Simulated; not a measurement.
# Alloy of AlN and BN (3 of 48 Al sites exchanged), 96 atoms

Aim: relax the alloy cell and compare the gap by PBEsol.

All numbers are computed with an electronic-structure code (PAW, plane waves).

### 1 The starting cell

96 atoms (45 Al, 3 B, 48 N); a = 9.238 Å, b = 10.668 Å, c = 9.873 Å, α = 90.00°, β = 90.00°, γ = 90.00°. All atoms were shaken off their sites by about 0.02 Å along each axis.

Steps to follow: (2) PBEsol cell relaxation at the single k point (¼, ¼, ¼), on 1 × NVIDIA H100 80GB HBM3 with 4 threads of AMD EPYC 7R13.

### 2 Relaxing cell and atoms with PBEsol

Contents of in.yaml:

```yaml
crystal:
  lattice:
    - [9.238341, 0.000000, 0.000000]
    - [0.000000, 10.667517, 0.000000]
    - [0.000000, 0.000000, 9.873429]
  atoms:
    - { symbol: Al, position: [0.166199, 0.086061, 0.243738] }
    - { symbol: Al, position: [0.165394, 0.083148, 0.746688] }
    - { symbol: Al, position: [0.998156, 0.329485, 0.249835] }
    - { symbol: Al, position: [0.002030, 0.336051, 0.750232] }
    - { symbol: Al, position: [0.498168, 0.084649, 0.250760] }
    - { symbol: Al, position: [0.502638, 0.084778, 0.750140] }
    - { symbol: Al, position: [0.331724, 0.331927, 0.747496] }
    - { symbol: Al, position: [0.166666, 0.583083, 0.245873] }
    - { symbol: Al, position: [0.166116, 0.582342, 0.749484] }
    - { symbol: Al, position: [0.006019, 0.831802, 0.248231] }
    - { symbol: Al, position: [0.998211, 0.830762, 0.749516] }
    - { symbol: Al, position: [0.838401, 0.082988, 0.251171] }
    - { symbol: Al, position: [0.832958, 0.083198, 0.749570] }
    - { symbol: Al, position: [0.665866, 0.334287, 0.249713] }
    - { symbol: Al, position: [0.665292, 0.333723, 0.748744] }
    - { symbol: Al, position: [0.501058, 0.581603, 0.245232] }
    - { symbol: Al, position: [0.501001, 0.584436, 0.748582] }
    - { symbol: Al, position: [0.335424, 0.832224, 0.748799] }
    - { symbol: Al, position: [0.834956, 0.581955, 0.247049] }
    - { symbol: Al, position: [0.831726, 0.586779, 0.747321] }
    - { symbol: Al, position: [0.661786, 0.835008, 0.250286] }
    - { symbol: Al, position: [0.667446, 0.829413, 0.751187] }
    - { symbol: Al, position: [0.999591, 0.167468, 0.498329] }
    - { symbol: Al, position: [0.003063, 0.169017, 0.998294] }
    - { symbol: Al, position: [0.331655, 0.165890, 0.499791] }
    - { symbol: Al, position: [0.337936, 0.164329, 0.000000] }
    - { symbol: Al, position: [0.167226, 0.415186, 0.497301] }
    - { symbol: Al, position: [0.165728, 0.415466, 0.997637] }
    - { symbol: Al, position: [0.000428, 0.666185, 0.495961] }
    - { symbol: Al, position: [0.998472, 0.666418, 0.995529] }
    - { symbol: Al, position: [0.664362, 0.164328, 0.497958] }
    - { symbol: Al, position: [0.666215, 0.168986, 0.996076] }
    - { symbol: Al, position: [0.502633, 0.420240, 0.501640] }
    - { symbol: Al, position: [0.501891, 0.415868, 0.997328] }
    - { symbol: Al, position: [0.335246, 0.664429, 0.496447] }
    - { symbol: Al, position: [0.336290, 0.666976, 0.998418] }
    - { symbol: Al, position: [0.167919, 0.918127, 0.503329] }
    - { symbol: Al, position: [0.164141, 0.916292, 0.999226] }
    - { symbol: Al, position: [0.835312, 0.416771, 0.501995] }
    - { symbol: Al, position: [0.836013, 0.417754, 0.996728] }
    - { symbol: Al, position: [0.666121, 0.666452, 0.499582] }
    - { symbol: Al, position: [0.667767, 0.665172, 0.998049] }
    - { symbol: Al, position: [0.497991, 0.916919, 0.496664] }
    - { symbol: Al, position: [0.499281, 0.914776, 0.997723] }
    - { symbol: Al, position: [0.836216, 0.915930, 0.497949] }
    - { symbol: B, position: [0.334637, 0.333884, 0.247212] }
    - { symbol: B, position: [0.332634, 0.832113, 0.248570] }
    - { symbol: B, position: [0.830320, 0.911751, 0.994279] }
    - { symbol: N, position: [0.000328, 0.166899, 0.191445] }
    - { symbol: N, position: [0.001542, 0.165388, 0.690868] }
    - { symbol: N, position: [0.332037, 0.166419, 0.192072] }
    - { symbol: N, position: [0.333682, 0.163799, 0.689696] }
    - { symbol: N, position: [0.167022, 0.420201, 0.189216] }
    - { symbol: N, position: [0.171721, 0.415434, 0.689306] }
    - { symbol: N, position: [0.999273, 0.668729, 0.188220] }
    - { symbol: N, position: [0.999775, 0.664131, 0.689237] }
    - { symbol: N, position: [0.665744, 0.168624, 0.187195] }
    - { symbol: N, position: [0.665845, 0.169290, 0.689460] }
    - { symbol: N, position: [0.496712, 0.418939, 0.190219] }
    - { symbol: N, position: [0.505420, 0.412733, 0.687577] }
    - { symbol: N, position: [0.335894, 0.664110, 0.192112] }
    - { symbol: N, position: [0.332762, 0.666925, 0.689036] }
    - { symbol: N, position: [0.169452, 0.917340, 0.187664] }
    - { symbol: N, position: [0.164307, 0.919694, 0.688752] }
    - { symbol: N, position: [0.832469, 0.415108, 0.187142] }
    - { symbol: N, position: [0.832906, 0.418497, 0.689654] }
    - { symbol: N, position: [0.667927, 0.664165, 0.192906] }
    - { symbol: N, position: [0.668571, 0.668980, 0.691476] }
    - { symbol: N, position: [0.499397, 0.921569, 0.188896] }
    - { symbol: N, position: [0.502908, 0.918196, 0.691490] }
    - { symbol: N, position: [0.827591, 0.920731, 0.186868] }
    - { symbol: N, position: [0.834608, 0.916710, 0.689597] }
    - { symbol: N, position: [0.166546, 0.083944, 0.439155] }
    - { symbol: N, position: [0.166468, 0.086440, 0.940187] }
    - { symbol: N, position: [0.003496, 0.335371, 0.442885] }
    - { symbol: N, position: [0.000590, 0.332954, 0.940601] }
    - { symbol: N, position: [0.499998, 0.080540, 0.439568] }
    - { symbol: N, position: [0.500453, 0.080798, 0.939100] }
    - { symbol: N, position: [0.332624, 0.333853, 0.436984] }
    - { symbol: N, position: [0.334035, 0.331512, 0.944220] }
    - { symbol: N, position: [0.169473, 0.581489, 0.437749] }
    - { symbol: N, position: [0.165911, 0.589598, 0.937470] }
    - { symbol: N, position: [0.999895, 0.833306, 0.435884] }
    - { symbol: N, position: [0.996620, 0.836062, 0.938574] }
    - { symbol: N, position: [0.833188, 0.085013, 0.439833] }
    - { symbol: N, position: [0.831216, 0.085100, 0.937578] }
    - { symbol: N, position: [0.669296, 0.338173, 0.440442] }
    - { symbol: N, position: [0.666066, 0.331463, 0.938195] }
    - { symbol: N, position: [0.495831, 0.584375, 0.440350] }
    - { symbol: N, position: [0.500850, 0.585048, 0.942034] }
    - { symbol: N, position: [0.332956, 0.834984, 0.438348] }
    - { symbol: N, position: [0.329641, 0.834614, 0.938537] }
    - { symbol: N, position: [0.829846, 0.580311, 0.437038] }
    - { symbol: N, position: [0.831163, 0.581315, 0.938636] }
    - { symbol: N, position: [0.663452, 0.831499, 0.438578] }
    - { symbol: N, position: [0.668568, 0.831979, 0.939323] }
  symmetry: { detect: false }
kpoints:
  mp_grid: { grid: [1, 1, 1], shift: [0.25, 0.25, 0.25] }
hamiltonian:
  xc: pbesol
scf:
  occupations: { method: fermi_dirac, width: 0.01 }
relax:
  f_tol: 0.03
  max_steps: 80
  escape_saddle: false
  adjacent_minimum: "off"
  cell: { fix: [alpha, beta, gamma] }
output:
  forces: true
  eigenvalues: true
  populations: true
```

The run is started by

```bash
$ dft run in.yaml --threads 4 --pin off --max-ram 61750MiB --runs-dir r --events-out ev --progress --plain --backend cuda --devices 0, --max-vram 37GiB
```

What it wrote:

```text
Pseudopotentials: kind: paw
Functional definition: PBEsol
  exchange = pbesol_x
  correlation = pbesol_c
Crystal: 96 atoms, lattice volume = 973.028 Å³
Basis set: ecut = 420 eV, 19025 PW (Γ), exchange–correlation on 128×144×144 points (8 copies of the dense FFT grid, shifted against one another)
Bands: 288, of which v1, the nominal top of the filled ones, is band 192 counted from 1 (191 counted from 0)
Symmetry: 1 space group operations
k-points: 1
Non-local potential: Al, projectors of the file, l = 0: 2, l = 1: 2, l = 2: 1
Non-local potential: B, projectors of the file, l = 0: 2, l = 1: 2, l = 2: 1
Non-local potential: N, projectors of the file, l = 0: 2, l = 1: 2, l = 2: 1
PAW form: soft (Blöchl's): semilocal exchange-correlation on the pseudo side does not see the compensation charge
PAW frozen core: Al, regenerated for the run's functional, and the local potential with it (the file was generated under x = pbe(κ = 0.804, μ = 0.2195149727645171), c = pbe(β = 0.06672455060314922))
PAW frozen core: B, regenerated for the run's functional, and the local potential with it (the file was generated under x = pbe(κ = 0.804, μ = 0.2195149727645171), c = pbe(β = 0.06672455060314922))
PAW frozen core: N, regenerated for the run's functional, and the local potential with it (the file was generated under x = pbe(κ = 0.804, μ = 0.2195149727645171), c = pbe(β = 0.06672455060314922))
PAW one-centre angular grid: Al, 110 points (default); XC on 64 Gauss nodes
PAW one-centre angular grid: B, 110 points (default); XC on 64 Gauss nodes
PAW one-centre angular grid: N, 110 points (default); XC on 64 Gauss nodes
Initial density: superposition of atomic densities (neutral atoms: chi_scale 0, normalization atom), corrected by the library's trained network
Initial wavefunctions: pseudopotential atomic-orbital guess
Functional: x = pbesol(κ = 0.804, μ = 0.12345679012345678), c = pbesol(β = 0.046)
SCF iter   1: F=—  HF=-42358.697908 eV  |F-HF|=—  |Δ(HF+E_count)|=         —  Δρ=1.03e-2  dr2=1.11e0  ethr=1.77e-3  ⟨swp⟩=7.0  Hψ=1304  notcnv=0  defer=39
preconditioner: auto → Resta (q_TF=auto, 2.337 Å⁻¹)  ε∞=4.2  [insulator: Δε(μ)=4.911 eV  Ē_g=13.037 eV  σ=0.010 eV  W_gap=1.00  n_scr=206 (ndim 8)  ℏωp=23.3 eV  f_vac=0.000  D(μ)=0.00/eV (n_scr^D=0)  ε∞_Penn≈4.2]
SCF iter   2: F=—  HF=-42358.400963 eV  |F-HF|=—  |Δ(HF+E_count)|=   2.97e-1  Δρ=3.22e-3  dr2=1.34e-1  ethr=2.88e-4  ⟨swp⟩=3.0  Hψ=491  notcnv=0  defer=92
SCF iter   3: F=—  HF=-42358.366580 eV  |F-HF|=—  |Δ(HF+E_count)|=   3.44e-2  Δρ=7.51e-4  dr2=6.47e-3  ethr=3.48e-5  ⟨swp⟩=2.0  Hψ=391  notcnv=0  defer=92
SCF iter   4: F=—  HF=-42358.364914 eV  |F-HF|=—  |Δ(HF+E_count)|=   1.67e-3  Δρ=9.35e-5  dr2=1.94e-4  ethr=1.69e-6  ⟨swp⟩=2.0  Hψ=277  notcnv=0  defer=92
SCF iter   5: F=—  HF=-42358.365554 eV  |F-HF|=—  |Δ(HF+E_count)|=   6.41e-4  Δρ=3.02e-5  dr2=1.47e-5  ethr=5.05e-8  ⟨swp⟩=3.0  Hψ=316  notcnv=0  defer=92
SCF iter   6: F=—  HF=-42358.364590 eV  |F-HF|=—  |Δ(HF+E_count)|=   9.64e-4  Δρ=1.01e-5  dr2=9.07e-7  ethr=3.83e-9  ⟨swp⟩=2.0  Hψ=480  notcnv=0  defer=92
SCF iter   7: F=-42358.364590 eV  HF=-42358.364590 eV  |F-HF|=3.45e-8  |Δ(HF+E_count)|=   1.21e-7  Δρ=2.31e-6  dr2=6.90e-8  ethr=2.60e-11  ⟨swp⟩=14.0  Hψ=1611  notcnv=0
SCF 1 converged in 7 iterations: F = -42358.364590 eV  dr2 = 6.90e-8
relax step   1: F+E_penalty+E_count = -42358.36459026 eV  Δ(F+E_penalty+E_count) = +0.000e0 eV  max|allowed force component| = 3.604e0 eV/Å  Δτ_max = 0.0000 Å  P = +2.284 GPa  Ω = 973.028 Å³  fix = [alpha, beta, gamma]  reactions: alpha -0.237, beta +0.149, gamma +0.553 GPa/rad  (7 SCF iters, dr2 threshold 1.00e-7 eV, accepted)
Crystal: 96 atoms, lattice volume = 970.369 Å³
Basis set: ecut = 420 eV, 18985 PW (Γ), exchange–correlation on 128×144×144 points (8 copies of the dense FFT grid, shifted against one another)
Initial density: handed on by an earlier stage of this run
Initial wavefunctions: those handed on with the density
iter 1 solved again at ethr=5.12e-4 eV; its pass at ethr=3.10e-3 eV (dr2=1.96e0 eV) is discarded
SCF iter   1: F=—  HF=-42363.569202 eV  |F-HF|=—  |Δ(HF+E_count)|=         —  Δρ=1.31e-2  dr2=1.98e0  ethr=5.12e-4  ⟨swp⟩=7.0  Hψ=1464  notcnv=0
preconditioner: auto → Resta (q_TF=auto, 2.338 Å⁻¹)  ε∞=4.1  [insulator: Δε(μ)=5.166 eV  Ē_g=13.202 eV  σ=0.010 eV  W_gap=1.00  n_scr=206 (ndim 8)  ℏωp=23.4 eV  f_vac=0.000  D(μ)=0.00/eV (n_scr^D=0)  ε∞_Penn≈4.1]
SCF iter   2: F=—  HF=-42363.065242 eV  |F-HF|=—  |Δ(HF+E_count)|=   5.04e-1  Δρ=5.32e-3  dr2=2.79e-1  ethr=5.12e-4  ⟨swp⟩=7.0  Hψ=566  notcnv=0
SCF iter   3: F=—  HF=-42362.993437 eV  |F-HF|=—  |Δ(HF+E_count)|=   7.18e-2  Δρ=1.79e-3  dr2=2.64e-2  ethr=7.26e-5  ⟨swp⟩=3.0  Hψ=480  notcnv=0  defer=92
SCF iter   4: F=—  HF=-42362.987470 eV  |F-HF|=—  |Δ(HF+E_count)|=   5.97e-3  Δρ=5.52e-4  dr2=3.53e-3  ethr=6.87e-6  ⟨swp⟩=2.0  Hψ=391  notcnv=0  defer=92
SCF iter   5: F=—  HF=-42362.986825 eV  |F-HF|=—  |Δ(HF+E_count)|=   6.45e-4  Δρ=1.31e-4  dr2=1.70e-4  ethr=9.20e-7  ⟨swp⟩=2.0  Hψ=291  notcnv=0  defer=92
SCF iter   6: F=—  HF=-42362.986812 eV  |F-HF|=—  |Δ(HF+E_count)|=   1.27e-5  Δρ=6.97e-5  dr2=4.30e-5  ethr=4.42e-8  ⟨swp⟩=2.0  Hψ=388  notcnv=0  defer=92
SCF iter   7: F=-42362.986804 eV  HF=-42362.986804 eV  |F-HF|=1.29e-7  |Δ(HF+E_count)|=   8.48e-6  Δρ=1.31e-5  dr2=1.31e-6  ethr=2.50e-9  ⟨swp⟩=12.0  Hψ=1863  notcnv=0
SCF 2 converged in 7 iterations: F = -42362.986804 eV  dr2 = 1.31e-6
relax step   2: F+E_penalty+E_count = -42362.98680371 eV  Δ(F+E_penalty+E_count) = -4.622e0 eV  max|allowed force component| = 1.825e0 eV/Å  Δτ_max = 0.1643 Å  P = +1.236 GPa  Ω = 970.369 Å³  energy of the carried Pulay correction = +8.769e-3 eV  fix = [alpha, beta, gamma]  reactions: alpha -0.228, beta +0.109, gamma +0.353 GPa/rad  (7 SCF iters, dr2 threshold 9.60e-6 eV, accepted)
Crystal: 96 atoms, lattice volume = 972.900 Å³
iter 1 solved again at ethr=4.51e-4 eV; its pass at ethr=3.10e-3 eV (dr2=1.73e0 eV) is discarded
preconditioner: auto → Resta (q_TF=auto, 2.337 Å⁻¹)  ε∞=4.1  [insulator: Δε(μ)=5.079 eV  Ē_g=13.182 eV  σ=0.010 eV  W_gap=1.00  n_scr=206 (ndim 8)  ℏωp=23.3 eV  f_vac=0.000  D(μ)=0.00/eV (n_scr^D=0)  ε∞_Penn≈4.1]
[... from here the SCF cycle lines were not kept, up to the last twenty ...]
relax step   3: F+E_penalty+E_count = -42364.48761873 eV  Δ(F+E_penalty+E_count) = -1.501e0 eV  max|allowed force component| = 4.188e-1 eV/Å  Δτ_max = 0.1282 Å  P = +0.138 GPa  Ω = 972.900 Å³  energy of the carried Pulay correction = +4.221e-4 eV  fix = [alpha, beta, gamma]  reactions: alpha -0.048, beta +0.017, gamma -0.026 GPa/rad  (6 SCF iters, dr2 threshold 9.60e-6 eV, accepted)
[... 5 lines left out ...]
relax step   4: F+E_penalty+E_count = -42364.52344885 eV  Δ(F+E_penalty+E_count) = -3.583e-2 eV  max|allowed force component| = 5.044e-2 eV/Å  Δτ_max = 0.0206 Å  P = +0.006 GPa  Ω = 973.298 Å³  energy of the carried Pulay correction = -8.885e-4 eV  fix = [alpha, beta, gamma]  reactions: alpha -0.026, beta +0.008, gamma -0.038 GPa/rad  (6 SCF iters, dr2 threshold 9.60e-6 eV, accepted)
[... 9 lines left out ...]
relax step   5: F+E_penalty+E_count = -42364.52423094 eV  Δ(F+E_penalty+E_count) = -7.821e-4 eV  max|allowed force component| = 9.592e-3 eV/Å  Δτ_max = 0.0032 Å  P = +0.001 GPa  Ω = 973.331 Å³  energy of the carried Pulay correction = -9.967e-4 eV  fix = [alpha, beta, gamma]  reactions: alpha -0.025, beta +0.008, gamma -0.037 GPa/rad  (5 SCF iters, dr2 threshold 1.59e-7 eV, accepted)
Initial wavefunctions: pseudopotential atomic-orbital guess (no wavefunctions were taken with the density)
iter 1 solved again at ethr=5.12e-8 eV; its pass at ethr=3.10e-3 eV (dr2=1.97e-4 eV) is discarded
SCF iter   1: F=—  HF=-42364.525368 eV  |F-HF|=—  |Δ(HF+E_count)|=         —  Δρ=8.71e-6  dr2=2.75e-7  ethr=5.12e-8  ⟨swp⟩=8.0  Hψ=2577  notcnv=0
SCF iter   2: F=—  HF=-42364.524717 eV  |F-HF|=—  |Δ(HF+E_count)|=   6.51e-4  Δρ=4.49e-6  dr2=8.44e-8  ethr=7.17e-11  ⟨swp⟩=4.0  Hψ=624  notcnv=0
SCF iter   3: F=—  HF=-42364.524717 eV  |F-HF|=—  |Δ(HF+E_count)|=   2.23e-8  Δρ=2.84e-6  dr2=2.80e-8  ethr=2.20e-11  ⟨swp⟩=1.0  Hψ=288  notcnv=0
SCF iter   4: F=—  HF=-42364.524717 eV  |F-HF|=—  |Δ(HF+E_count)|=   2.48e-8  Δρ=7.70e-7  dr2=4.41e-9  ethr=7.30e-12  ⟨swp⟩=2.0  Hψ=432  notcnv=0
SCF iter   5: F=-42364.524717 eV  HF=-42364.524717 eV  |F-HF|=2.91e-11  |Δ(HF+E_count)|=  7.28e-11  Δρ=2.03e-7  dr2=2.43e-10  ethr=1.00e-12  ⟨swp⟩=8.0  Hψ=1260  notcnv=0
SCF 6 converged in 5 iterations: F = -42364.524717 eV  dr2 = 2.43e-10
relax step   6: F+E_penalty+E_count = -42364.52471706 eV  Δ(F+E_penalty+E_count) = -4.861e-4 eV  max|allowed force component| = 9.513e-3 eV/Å  Δτ_max = 0.0000 Å  P = +0.012 GPa  Ω = 973.331 Å³  fix = [alpha, beta, gamma]  reactions: alpha -0.025, beta +0.007, gamma -0.043 GPa/rad  stress off target by 1.60e-2 GPa on what of the cell is left free  SCF on the basis re-selected at this cell (its ener [...]
SCF converged after 5 iterations
Free energy (F): -42364.524717 eV
Harris-Foulkes:  -42364.524717 eV  (|F-HF|=2.91e-11)
Internal energy: -42364.524717 eV  (E = F + TS)
E sigma→0 (E₀):  -42364.524717 eV
Fermi energy:    9.606635 eV
--- Per-component energies (eV) ---
  E_band       = 716.959434
  E_kinetic    = 7686.699090
  E_local      = -10756.452084  (includes V_loc(G=0)·N_el)
  E_nonlocal   = 2675.295535
  E_hartree    = 3703.348256
  E_xc         = -4806.626717
  E_vxc        = -5179.607212  (∫ρ·V_xc dr)
  E_paw        = -26593.944758  (= ΣΔE_a)
  E_vpaw       = -1115.676988  (= ΣTr[D̂ρ^β])
  E_aug_tail   = 0.004496  (compensation charges beyond the density's cutoff)
  E_ewald      = -14275.102666
  E_core_change = 2.254132  (= ΣΔE_core)
  E_smearing   = -0.000000  (= −TS)
  E_closure    = 0.000000  (closes the sum)
  Σ components = -42364.524717   (vs F -42364.524717, Δ=0.00e0)
--- Forces (eV/Å), atoms counted from 1 ---
  atom   1  Al     0.00088008    -0.00064346    -0.00158135
  atom   2  Al     0.00109438    -0.00311880     0.00540982
[... 43 atoms left out ...]
  atom  46  B     -0.00038393    -0.00127958    -0.00530856
  atom  47  B     -0.00226083     0.00269194    -0.00951289
[... 23 atoms left out ...]
  atom  71  N     -0.00265339     0.00187475     0.00402136
[... 2 atoms left out ...]
  atom  74  N     -0.00051959     0.00273888    -0.00436611
[... 4 atoms left out ...]
  atom  79  N      0.00039149    -0.00104833     0.00537273
[... 5 atoms left out ...]
  atom  85  N     -0.00054348     0.00243990     0.00427237
[... 5 atoms left out ...]
  atom  91  N      0.00073639     0.00021080     0.00553588
[... 5 atoms left out ...]
  max |Σ_I F_I| component: 4.95e-5 eV/Å
--- Stress (GPa, compression-positive) ---
        0.015964       0.042858      -0.007083
        0.042858       0.012120       0.024622
       -0.007083       0.024620       0.007644
  P = ⅓ Tr σ = 0.0119 GPa (0.119 kbar)
--- Band table (eV) ---
  k-point 0: bands = [... 180 lower levels ..., "6.5773", "6.6073", "6.6265", "6.6605", "6.7188", "6.7421", "6.7747", "6.7974", "6.9184", "6.9718", "7.0240", "7.0837", "12.1295", "12.2139", "12.2702", "12.3817", "12.5059", "12.5425", "12.6237", "12.6873", "12.7473", "12.8070", "12.8404", "12.9553", ... 84 higher levels ...]
--- Relaxed structure (5 steps of the walk, 5 accepted, 1 SCFs on fresh bases) ---
  F+E_penalty+E_count = -42364.52471706 eV   max|allowed force component| = 9.513e-3 eV/Å   (the final SCF, on the basis selected at the relaxed cell)
  cell:  # Å, volume = 973.3306 Å³
    - [9.24646617991356, -1.9845204583878696e-111, 2.1735268908698106e-144]
    - [-2.291526771603299e-111, 10.667622975055986, -1.1457633858016495e-111]
    - [2.3229455847747797e-144, -1.0604729704684037e-111, 9.86772288250033]
  atoms:
    - { symbol: Al, position: [0.17325844476936716, 0.0850481723310619, 0.2494802381412171] }
    - { symbol: Al, position: [0.1685948448271386, 0.08283628599611012, 0.7475886776882902] }
[... 94 atoms left out ...]
--- Löwdin populations: 96 sites ---
  site symbol       q [e]
     0     Al      1.9319
     1     Al      1.9213
[... 94 atoms left out ...]
  spilling = 0.007856 (of n_electrons = 384.000000)
```

Run time: 27 s. Hardware: 1 × NVIDIA H100 80GB HBM3 with 4 threads of AMD EPYC 7R13, shared host; peak host memory 1.2 GiB.

Step by step (solves on a freshly chosen basis count as rows, and their energies jump a little):

```csv
accepted step,energy change (eV),largest force component (eV/Å),SCF cycles,pressure (GPa)
1,0.000,3.604,7,2.28
2,-4.622,1.825,7,1.24
3,-6.123,0.419,6,0.14
4,-6.159,0.050,6,0.01
5,-6.160,0.010,5,0.00
6,-6.160,0.010,5,0.01
```

Largest shifts, less the median shift:

```
atom  shift (Å)      dx      dy      dz
 N61      0.262  -0.024   0.258   0.041
 N86      0.258   0.020  -0.240   0.093
 N51      0.239   0.012   0.235   0.042
 N69      0.237  -0.193  -0.120   0.069
 N53      0.228   0.189  -0.104   0.073
 N96      0.214   0.140   0.131   0.094
 N91      0.207   0.003  -0.007  -0.207
 N63      0.205   0.172  -0.075   0.081
```

|  | before | after | change |
| --- | --- | --- | --- |
| a (Å) | 9.238 | 9.246 | +0.09 % |
| b (Å) | 10.668 | 10.668 | +0.00 % |
| c (Å) | 9.873 | 9.868 | -0.06 % |
| volume (Å³/atom) | 10.136 | 10.139 | +0.03 % |

Bonds in the relaxed cell, counted within a distance cut:

```
pair  count  mean (Å)  spread (Å)  least   most
Al–N    180     1.892       0.023  1.857  1.950
 B–N     12     1.654       0.013  1.629  1.673
```

At the single k point (¼, ¼, ¼) the filled levels end at 7.084 eV and the empty ones begin at 12.130 eV, a spacing of 5.05 eV.

### 3 What came out

```
             level        time  top filled to lowest empty (eV)
PBEsol, relaxation  27 s (GPU)                             5.05
```

```
     quantity                                                                       value
   relaxation                                            6 recorded steps, 6.16 eV gained
largest shift                                                                0.26 Å (N61)
 relaxed cell  a = 9.246 Å, b = 10.668 Å, c = 9.868 Å, α = 90.00°, β = 90.00°, γ = 90.00°
   mean bonds                                                     Al–N 1.892, B–N 1.654 Å
```

**In words.** The relaxation lowers the energy by 6.16 eV; the largest shift is 0.26 Å (N61), while the volume changes by +0.0 %. The mean lengths of the listed bonds run from B–N 1.65 Å to Al–N 1.89 Å. With one k point the spacing samples only the states that fold onto it, so it can exceed the gap over the zone.
